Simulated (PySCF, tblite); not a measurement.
**C₅H₁₀BN₃: geometry, infrared bands and NMR shifts**

Wanted: the infrared bands and NMR shifts of C₅H₁₀BN₃ (`C=C(C#N)[C@@H](C)B(N)N`), by calculation.

Programs: tblite 0.8.0 and PySCF 2.14.0, with density-fitted response routines of our own. Each step states its level of theory. These are calculated values for one molecule in the gas phase, unless marked as measured. Atoms count from 0, in the outputs and in this text.

## Step 1: The molecule as given

19 atoms, charge 0, multiplicity 1; geometry from: force field or distance geometry start.

Bonds of the start (Å): C0–C1 1.35, C1–C2 1.45, C2–N3 1.16, C1–C4 1.50, C4–C5 1.53, C4–B6 1.61, B6–N7 1.52, B6–N8 1.52, C0–H9 1.08, C0–H10 1.09, C4–H11 1.12, C5–H12 1.10, C5–H13 1.12, C5–H14 1.11, N7–H15 1.04, N7–H16 1.04, N8–H17 1.04, N8–H18 1.05.

## Step 2: Geometry optimisation with GFN2-xTB

The job: settings as JSON, then the geometry in Å.

```
{"job": {"kind": "relax", "xc": "GFN2-xTB", "basis": "xTB"}, "charge": 0, "multiplicity": 1}
C      1.226900    -0.086400     1.791000
C      1.340700     0.115800     0.464900
C      2.549600     0.746700    -0.017300
N      3.497700     1.270400    -0.427400
C      0.278100    -0.318900    -0.506400
C     -0.017900    -1.820800    -0.431600
B     -1.061400     0.554900    -0.345900
N     -1.484800     1.525100    -1.432400
N     -1.905300     0.410300     0.915500
H      1.990800     0.230200     2.483300
H      0.335900    -0.558900     2.205500
H      0.649900    -0.123300    -1.541400
H     -0.719500    -2.117700    -1.227500
H      0.932200    -2.397200    -0.561700
H     -0.468500    -2.083300     0.550500
H     -1.599600     0.968200    -2.304100
H     -0.701500     2.193100    -1.580400
H     -1.981600     1.357600     1.343800
H     -2.871300     0.143400     0.614200
```

On the command line:

```bash
$ OMP_NUM_THREADS=1 python probes_run.py task.json out
```

The driver reads the jobs from task.json and runs them one after another.

The log of the run:

```text
step      E/eV     max force
  0    -699.77668    1.590
  1    -699.93861    2.612
  2    -699.89733    4.446
  3    -700.02643    0.481
  4    -700.03630    0.401
  5    -700.04549    0.438
  6    -700.04981    0.141
  7    -700.05302    0.144
  8    -700.05777    0.221
  9    -700.06165    0.218
 10    -700.06507    0.148
 11    -700.06817    0.128
 12    -700.07164    0.153
 13    -700.07489    0.151
 14    -700.07730    0.120
 15    -700.07878    0.099
 16    -700.07987    0.093
 17    -700.08091    0.087
 18    -700.08186    0.077
 19    -700.08262    0.075
 20    -700.08330    0.089
 21    -700.08409    0.079
 22    -700.08509    0.098
 23    -700.08626    0.106
 24    -700.08763    0.114
 25    -700.08980    0.154
 26    -700.09492    0.302
 27    -700.09380    1.226
 28    -700.11087    0.493
 29    -700.12838    0.494
 30    -700.02523    2.964
 31    -700.09068    1.570
 32    -699.98540    2.169
 33    -700.10091    1.639
 34    -700.19490    1.655
 35    -700.20061    2.699
 36    -700.28630    1.348
 37    -700.34292    0.803
 38    -700.43113    1.944
 39    -700.51054    1.544
 40    -700.65586    1.253
 41    -700.64441    2.398
 42    -700.74251    0.854
 43    -700.77943    0.768
 44    -700.86797    0.929
 45    -700.90530    0.843
 46    -700.95541    0.643
 47    -700.99209    0.509
 48    -700.96937    1.541
 49    -701.03320    0.344
 50    -701.04726    0.337
 51    -701.08610    0.491
 52    -701.10041    0.454
 53    -701.13639    0.417
 54    -701.16101    0.550
 55    -701.19972    0.641
 56    -701.24196    0.568
 57    -701.27515    1.209
 58    -701.32635    0.967
 59    -701.37915    0.732
 60    -701.42012    0.577
 61    -701.45058    0.514
 62    -701.48380    0.406
 63    -701.50765    0.314
 64    -701.49156    1.450
 65    -701.52918    0.281
 66    -701.53610    0.220
 67    -701.55101    0.327
 68    -701.55490    0.285
 69    -701.56055    0.114
 70    -701.56328    0.134
 71    -701.56593    0.121
 72    -701.56794    0.122
 73    -701.56954    0.104
 74    -701.57053    0.087
 75    -701.57124    0.060
 76    -701.57194    0.067
 77    -701.57267    0.063
 78    -701.57332    0.076
 79    -701.57388    0.078
 80    -701.57456    0.069
 81    -701.57539    0.064
 82    -701.57610    0.061
 83    -701.57652    0.047
 84    -701.57683    0.043
 85    -701.57725    0.050
 86    -701.57777    0.053
 87    -701.57829    0.052
 88    -701.57871    0.061
 89    -701.57910    0.069
 90    -701.57947    0.052
 91    -701.57978    0.048
 92    -701.58002    0.049
 93    -701.58025    0.047
 94    -701.58061    0.059
 95    -701.58115    0.064
 96    -701.58182    0.077
 97    -701.58248    0.084
 98    -701.58308    0.076
 99    -701.58368    0.065
100    -701.58430    0.065
101    -701.58492    0.070
102    -701.58554    0.073
103    -701.58621    0.075
104    -701.58703    0.080
105    -701.58795    0.093
106    -701.58879    0.088
107    -701.58931    0.261
108    -701.59005    0.076
109    -701.59067    0.072
110    -701.59166    0.089
111    -701.59228    0.085
112    -701.59301    0.084
113    -701.59368    0.070
114    -701.59435    0.073
115    -701.59507    0.084
116    -701.59628    0.098
117    -701.59815    0.108
118    -701.59962    0.087
119    -701.60030    0.276
120    -701.60162    0.080
121    -701.60265    0.076
122    -701.60397    0.077
123    -701.60478    0.087
124    -701.60570    0.079
125    -701.60665    0.079
126    -701.60786    0.083
127    -701.60900    0.230
128    -701.61110    0.156
129    -701.61341    0.084
130    -701.61437    0.105
131    -701.61476    0.164
132    -701.61515    0.105
133    -701.61600    0.080
134    -701.61661    0.122
135    -701.61747    0.161
136    -701.61831    0.153
137    -701.61933    0.120
138    -701.62017    0.061
139    -701.62068    0.067
140    -701.62101    0.039
141    -701.62132    0.035
142    -701.62165    0.026
143    -701.62182    0.036
144    -701.62192    0.024
145    -701.62199    0.032
146    -701.62204    0.019
147    -701.62210    0.018
148    -701.62216    0.016
149    -701.62221    0.016
150    -701.62224    0.016
151    -701.62227    0.022
152    -701.62232    0.028
153    -701.62239    0.030
154    -701.62246    0.022
155    -701.62251    0.014
156    -701.62254    0.011
157    -701.62256    0.013
158    -701.62258    0.014
159    -701.62260    0.011
160    -701.62262    0.011
161    -701.62265    0.015
162    -701.62268    0.019
163    -701.62273    0.020
164    -701.62277    0.015
165    -701.62280    0.011
166    -701.62282    0.010
167    -701.62284    0.016
168    -701.62285    0.017
169    -701.62286    0.014
170    -701.62287    0.009
```

Relaxation path: (not every step is listed) (the energy doesn't fall at every step)

| step | energy from step 0 (eV) | largest force (eV/Å) |
| --- | --- | --- |
| 0 | 0.0000 | 1.5901 |
| 1 | -0.1619 | 2.6124 |
| 2 | -0.1206 | 4.4456 |
| 3 | -0.2497 | 0.4812 |
| 4 | -0.2596 | 0.4015 |
| 5 | -0.2688 | 0.4377 |
| 6 | -0.2731 | 0.1413 |
| 7 | -0.2763 | 0.1439 |
| 8 | -0.2811 | 0.2206 |
| 23 | -0.3096 | 0.1064 |
| 38 | -0.6544 | 1.9442 |
| 53 | -1.3597 | 0.4172 |
| 68 | -1.7782 | 0.2850 |
| 83 | -1.7998 | 0.0467 |
| 98 | -1.8064 | 0.0762 |
| 113 | -1.8170 | 0.0699 |
| 128 | -1.8344 | 0.1563 |
| 143 | -1.8451 | 0.0357 |
| 158 | -1.8459 | 0.0141 |
| 165 | -1.8461 | 0.0107 |
| 166 | -1.8461 | 0.0104 |
| 167 | -1.8462 | 0.0156 |
| 168 | -1.8462 | 0.0168 |
| 169 | -1.8462 | 0.0141 |
| 170 | -1.8462 | 0.0095 |

Distances of close pairs at the start and the end, largest changes first:

| bond | before (Å) | after (Å) | change (Å) |
| --- | --- | --- | --- |
| B6–N8 | 1.525 | 1.400 | -0.125 |
| B6–N7 | 1.517 | 1.400 | -0.117 |
| N8–H18 | 1.047 | 1.003 | -0.044 |
| N8–H17 | 1.042 | 1.004 | -0.038 |
| N7–H16 | 1.040 | 1.004 | -0.036 |
| N7–H15 | 1.041 | 1.005 | -0.036 |
| C1–C2 | 1.446 | 1.417 | -0.030 |
| C5–H13 | 1.119 | 1.090 | -0.029 |

The end geometry stands in the next job.

## Step 3: Infrared spectrum with GFN2-xTB

The job: settings as JSON, then the geometry in Å.

```
{"job": {"kind": "ir", "xc": "GFN2-xTB", "basis": "xTB"}, "charge": 0, "multiplicity": 1}
C      1.544660    -0.391557     1.716829
C      1.259695     0.073532     0.500136
C      1.933404     1.229384     0.034327
N      2.479078     2.152595    -0.373880
C      0.256119    -0.477378    -0.475625
C     -0.176259    -1.902257    -0.135074
B     -0.961584     0.591333    -0.559582
N     -0.880654     1.628862    -1.495592
N     -2.059634     0.494282     0.302708
H      2.269369     0.097175     2.346916
H      1.072961    -1.269426     2.120306
H      0.748292    -0.502334    -1.455422
H     -0.839447    -2.274965    -0.912090
H      0.686121    -2.565121    -0.069898
H     -0.710408    -1.942018     0.811091
H     -1.561159     2.364511    -1.565981
H     -0.076998     1.785258    -2.076197
H     -2.823641     1.145866     0.290566
H     -2.169719    -0.228491     0.989002
```

The log of the run:

```text
mode    cm-1     km/mol
  1     -21.1      0.45
  2      43.6      3.18
  3     100.2      2.90
  4     159.1      3.62
  5     208.0      0.39
  6     245.8      0.52
  7     275.8      3.40
  8     294.8      0.84
  9     314.8      1.09
 10     379.2      2.71
 11     386.0     16.46
 12     465.7     19.48
 13     474.3     14.50
 14     477.0      1.86
 15     497.5    324.45
 16     515.2     73.18
 17     553.2      0.58
 18     608.0     14.32
 19     694.7      0.09
 20     740.2      7.96
 21     814.4      4.49
 22     828.1     10.57
 23     878.8     24.28
 24     892.0     42.95
 25     937.3      7.76
 26    1011.7     15.50
 27    1078.2      7.21
 28    1099.3      1.24
 29    1185.7      7.94
 30    1226.1     36.78
 31    1258.0    201.54
 32    1330.2     11.03
 33    1397.5     57.34
 34    1403.1     86.59
 35    1415.7     52.92
 36    1502.9      0.94
 37    1515.4     13.74
 38    1541.7    130.40
 39    1544.4    146.96
 40    1660.3     27.63
 41    2370.9    172.35
 42    2917.1     44.06
 43    3005.4     46.28
 44    3029.2     39.46
 45    3039.8     31.02
 46    3107.5     14.58
 47    3141.8     23.31
 48    3512.2      2.68
 49    3518.2      2.70
 50    3553.9      2.00
 51    3562.9      1.69
```

Which atoms move in the most intense modes:

| cm⁻¹ | km/mol | atoms |
| --- | --- | --- |
| 498 | 324.4 | H16 44 %, H18 26 %, H15 16 % |
| 515 | 73.2 | B6 37 %, H15 15 %, H17 11 % |
| 1258 | 201.5 | B6 56 % |
| 1398 | 57.3 | H12 15 %, B6 15 %, H13 13 %, H14 12 % |
| 1403 | 86.6 | B6 26 %, H9 24 %, H10 22 % |
| 1542 | 130.4 | H17 36 %, H18 36 %, N8 16 % |
| 1544 | 147.0 | H16 39 %, H15 38 %, N7 17 % |
| 2371 | 172.3 | C2 60 %, N3 39 % |

## Step 4: Nuclear shieldings: PBE0/pcSseg-1

Settings changed since step 3:

```diff
@@ -1,2 +1,2 @@
-{"job": {"kind": "ir", "xc": "GFN2-xTB", "basis": "xTB"}, "charge": 0, "multiplicity": 1}
+{"job": {"kind": "nmr", "xc": "PBE0", "basis": "pcSseg-1"}, "charge": 0, "multiplicity": 1}
 C      1.544660    -0.391557     1.716829
```

With the program's defaults for keys left out, this is: GIAO PBE0/pcSseg-1 NMR shielding, non-relativistic, gas phase.

The log of the run:

```text
coarse grid: 15904 points
cycle   1  E = -385.0638830824  dE =  1.194e+00  |g| = 6.573e-01  |ddm| = 3.957e+00
cycle   2  E = -384.9489428926  dE =  1.149e-01  |g| = 1.002e+00  |ddm| = 1.345e+00
cycle   3  E = -385.1509660939  dE = -2.020e-01  |g| = 2.658e-01  |ddm| = 8.898e-01
cycle   4  E = -385.1661934565  dE = -1.523e-02  |g| = 5.271e-02  |ddm| = 2.271e-01
cycle   5  E = -385.1667538357  dE = -5.604e-04  |g| = 1.427e-02  |ddm| = 5.540e-02
cycle   6  E = -385.1668007786  dE = -4.694e-05  |g| = 2.232e-03  |ddm| = 1.372e-02
cycle   7  E = -385.1668017867  dE = -1.008e-06  |g| = 9.449e-04  |ddm| = 2.932e-03
final grid: 153944 points
cycle   8  E = -385.2123887386  dE = -5.734e-05  |g| = 1.019e-02  |ddm| = 4.486e-02
cycle   9  E = -385.2123813832  dE =  7.355e-06  |g| = 1.181e-02  |ddm| = 1.803e-02
cycle  10  E = -385.2124130818  dE = -3.170e-05  |g| = 9.351e-04  |ddm| = 9.490e-03
cycle  11  E = -385.2124132596  dE = -1.777e-07  |g| = 3.570e-04  |ddm| = 9.707e-04
cycle  12  E = -385.2124132866  dE = -2.696e-08  |g| = 1.474e-04  |ddm| = 4.091e-04
cycle  13  E = -385.2124132914  dE = -4.837e-09  |g| = 5.473e-05  |ddm| = 1.637e-04
cycle  14  E = -385.2124132920  dE = -5.818e-10  |g| = 1.972e-05  |ddm| = 5.698e-05
converged SCF energy = -385.2124132920

GIAO shielding tensors (ppm)
atom      isotropic    diamagn.    paramagn.     s11        s22        s33       span
  0 C       57.328     251.252    -193.924    -61.187     62.367    170.804    231.992
  1 C       49.647     260.781    -211.134    -71.392     68.298    152.035    223.427
  2 C       60.476     260.855    -200.379    -64.429    -47.567    293.424    357.853
  3 N      -43.665     342.265    -385.929   -183.506   -175.686    228.198    411.704
  4 C      152.331     248.469     -96.138    136.584    155.988    164.422     27.838
  5 C      171.888     247.411     -75.523    159.581    171.935    184.148     24.567
  6 B       74.486     194.545    -120.059     48.548     63.735    111.174     62.626
  7 N      195.173     317.795    -122.623    146.361    201.280    237.877     91.516
  8 N      207.625     317.714    -110.090    159.531    218.097    245.245     85.714
  9 H       25.691      28.794      -3.103     22.361     24.619     30.093      7.732
 10 H       26.072      32.194      -6.123     22.230     24.608     31.377      9.147
 11 H       29.877      33.462      -3.585     25.948     29.877     33.807      7.859
 12 H       30.420      29.893       0.527     25.870     28.126     37.264     11.394
 13 H       30.638      30.289       0.348     26.278     27.914     37.721     11.443
 14 H       30.739      32.776      -2.036     27.414     29.244     35.560      8.147
 15 H       29.328      31.266      -1.939     23.349     26.195     38.439     15.090
 16 H       28.977      33.357      -4.381     23.125     27.433     36.371     13.246
 17 H       29.626      31.067      -1.441     23.305     26.659     38.913     15.608
 18 H       29.565      33.425      -3.860     22.522     29.413     36.760     14.239
```

Wall time 65 s (1 thread of Arm Neoverse N1, shared host); peak memory 0.9 GiB.

The references, computed at this level on geometries of the same kind, shield at (ppm): ¹H TMS 31.72, ¹³C TMS 186.9, ¹⁵N NH3 267.7, ¹¹B BF3·OEt2 100.1. Their shielding less the atom's gives the shift. The references are single molecules in the gas phase, so shifts against H2O, NH3, PH3, H3PO4 or CFCl3 are not on the usual liquid scales and can be off by tens of ppm. Atoms listed in one row are averaged.

| atoms | environment | σ (ppm) | δ (ppm) | δ scaled to CDCl3 |
| --- | --- | --- | --- | --- |
| C1 | fully substituted alkene carbon | 49.6 | 137.3 | 132.1 |
| C0 | terminal =CH2 carbon | 57.3 | 129.6 | 124.6 |
| C2 | nitrile carbon | 60.5 | 126.4 | 121.5 |
| C4 | allylic sp3 CH bonded to B | 152.3 | 34.6 | 31.8 |
| C5 | methyl carbon | 171.9 | 15.0 | 12.8 |
| H9 | hydrogen on a terminal =CH2 carbon | 25.69 | 6.03 | 5.79 |
| H10 | hydrogen on a terminal =CH2 carbon | 26.07 | 5.65 | 5.43 |
| H15, H16, H17, H18 | hydrogen on a nitrogen bonded to B | 29.37 | 2.34 | – |
| H11 | hydrogen on an allylic sp3 CH bonded to B | 29.88 | 1.84 | 1.84 |
| H12, H13, H14 | hydrogen on a methyl carbon | 30.60 | 1.12 | 1.16 |
| N3 | nitrile nitrogen | -43.7 | 311.4 | – |
| N7, N8 | nitrogen bonded to B, 2 H | 201.4 | 66.3 | – |
| B6 | boron bonded to C, 2 N | 74.5 | 25.6 | – |

The scaled column applies a straight-line fit of computed shieldings to shifts measured in CDCl3 (root-mean-square error 0.16 ppm for H, 1.9 ppm for C).

The run also stored atomic charges by several schemes (e):

| atoms | Mulliken | IAO | Hirshfeld | ESP fit |
| --- | --- | --- | --- | --- |
| C0 | -0.03 | -0.30 | -0.08 | -0.42 |
| C1 | -0.34 | -0.01 | 0.02 | -0.15 |
| C2 | 0.15 | 0.14 | 0.08 | 0.43 |
| N3 | -0.26 | -0.26 | -0.23 | -0.50 |
| C4 | -0.40 | -0.24 | -0.08 | 0.22 |
| C5 | -0.22 | -0.41 | -0.12 | -0.55 |
| B6 | 0.57 | 0.29 | 0.17 | 0.66 |
| N7, N8 | -0.47 | -0.58 | -0.26 | -1.10 |

Mayer bond orders: C0–C1 1.93, C1–C2 1.04, C2–N3 3.02, C1–C4 0.98, C4–C5 1.08, C4–B6 0.83, B6–N7 1.25, B6–N8 1.25.

## Step 5: Outcome

```
                                                               quantity                                value
                              strongest single infrared mode (GFN2-xTB)                 498 cm⁻¹, 324 km/mol
                                           zero-point energy (GFN2-xTB)                        95.4 kcal/mol
                                 ¹³C shifts against TMS (PBE0/pcSseg-1)  137.3, 129.6, 126.4, 34.6, 15.0 ppm
 ¹H shifts against TMS (PBE0/pcSseg-1, means over atoms taken as alike)     6.03, 5.65, 2.34, 1.84, 1.12 ppm
¹⁵N shifts against NH3 (PBE0/pcSseg-1, means over atoms taken as alike)                      311.4, 66.3 ppm
                            ¹¹B shifts against BF3·OEt2 (PBE0/pcSseg-1)                             25.6 ppm
```

What this shows: Over 170 steps the energy fell by 1.846 eV; of the close pairs, B6–N8 changed most, 1.525 to 1.400 Å. The lowest mode is imaginary (21i cm⁻¹), so the xTB geometry is not a minimum. The strongest single mode, at 498 cm⁻¹, is carried by H16, H18, H15. GFN2-xTB is a fitted tight-binding method: band positions and strengths are rough. Its intensities can rank the bands wrongly. At PBE0/pcSseg-1: The widest tensor belongs to N3: span 412 ppm, with a paramagnetic part of -386 ppm.
